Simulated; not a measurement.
This script for a relaxed scan of one distance of GeH4OS, SMILES [OH][GeH2][SH] with the DFT code, driven from Python holds a mistake.

`relaxed_scan_geh4os.py`:
```python
"""Relaxed scan of one distance in GeH4OS."""

import warnings

import dft as az
import numpy as np

SETTINGS = {
    "basis": "def2-SVP",
    "functional": "b3lyp",
}

warnings.simplefilter("ignore", az.DeckWarning)

geometry_ang = [
    ("O", (-1.6197, -0.7545, -0.0212)),
    ("Ge", (-0.1023, 0.1444, -0.0769)),
    ("S", (1.4633, -1.1894, 0.683)),
    ("H", (-2.2446, -0.0428, -0.3927)),
    ("H", (0.2324, 0.5449, -1.5534)),
    ("H", (-0.1786, 1.4342, 0.8062)),
    ("H", (2.5106, -0.2049, 0.5094)),
]
geh4os = az.Crystal.molecule()
for symbol, xyz in geometry_ang:
    geh4os = geh4os.atom(symbol, xyz)

calc = geh4os.calculation().basis(gaussian=SETTINGS["basis"]).functional(SETTINGS["functional"])
symbols = [site.symbol for site in geh4os.cartesian_sites]
pairs = [(0, 1), (0, 3), (1, 2), (1, 4), (1, 5), (2, 6)]
print("held (A)   E (eV)        ", "  ".join(f"{symbols[i]}{i}-{symbols[j]}{j}" for i, j in pairs))
for length in [0.94, 1.02, 1.1, 1.22, 1.37]:
    summary = calc.relax(constraints=[az.DistanceConstraint((0, 3), at=length)], force_tolerance=0.02, max_steps=60).report
    xyz = np.array(summary["positions_ang"])
    print(f"{length:6.2f} {summary['free_energy_ev']:14.5f}  ", "  ".join(f"{np.linalg.norm(xyz[i] - xyz[j]):.3f}" for i, j in pairs))
```

```console
$ python relaxed_scan_geh4os.py
held (A)   E (eV)         O0-Ge1  O0-H3  Ge1-S2  Ge1-H4  Ge1-H5  S2-H6
Traceback (most recent call last):
  File "relaxed_scan_geh4os.py", line 33, in <module>
    summary = calc.relax(constraints=[az.DistanceConstraint((0, 3), at=length)], force_tolerance=0.02, max_steps=60).report
              ^^^^^^^^^^^^^^^^^^^^^^^^^^^^^^^^^^^^^^^^^^^^^^^^^^^^^^^^^^^^^^^^^^^^^^^^^^^^^^^^^^^^^^^^^^^^^^^^^^^^^^^^^^^^^
AttributeError: 'Calculation' object has no attribute 'report'
```

What is wrong, and how is it mended?

The fault: the calculation is never run. The change:

```diff
--- before
+++ after
@@ -32,3 +32,3 @@
 for length in [0.94, 1.02, 1.1, 1.22, 1.37]:
-    summary = calc.relax(constraints=[az.DistanceConstraint((0, 3), at=length)], force_tolerance=0.02, max_steps=60).report
+    summary = calc.relax(constraints=[az.DistanceConstraint((0, 3), at=length)], force_tolerance=0.02, max_steps=60).run(threads=1, backend="cpu").report
     xyz = np.array(summary["positions_ang"])
```

With that change:

```console
$ python relaxed_scan_geh4os.py
held (A)   E (eV)         O0-Ge1  O0-H3  Ge1-S2  Ge1-H4  Ge1-H5  S2-H6
  0.94   -69456.32715   1.786  0.940  2.238  1.549  1.548  1.354
  1.02   -69456.28116   1.788  1.020  2.238  1.549  1.548  1.354
  1.10   -69456.00739   1.792  1.100  2.239  1.549  1.549  1.354
  1.22   -69455.38884   1.796  1.220  2.241  1.548  1.548  1.355
  1.37   -69454.50372   1.799  1.370  2.243  1.548  1.548  1.355
```

Reading the output:
- Total energies depend on the basis set; only differences at equal settings carry meaning.
- The energies are electronic: no zero-point or thermal terms, and the basis set is short of its limit.
- b3lyp holds the VWN-RPA fit, as in Gaussian; the form of ORCA and Turbomole is b3lyp5.
- The script silences the warnings on its input, which a real study should read.
- Hardware and time: 2.2 min on 1 thread of Arm Neoverse V1, on a shared host, peak memory 0.25 GiB.
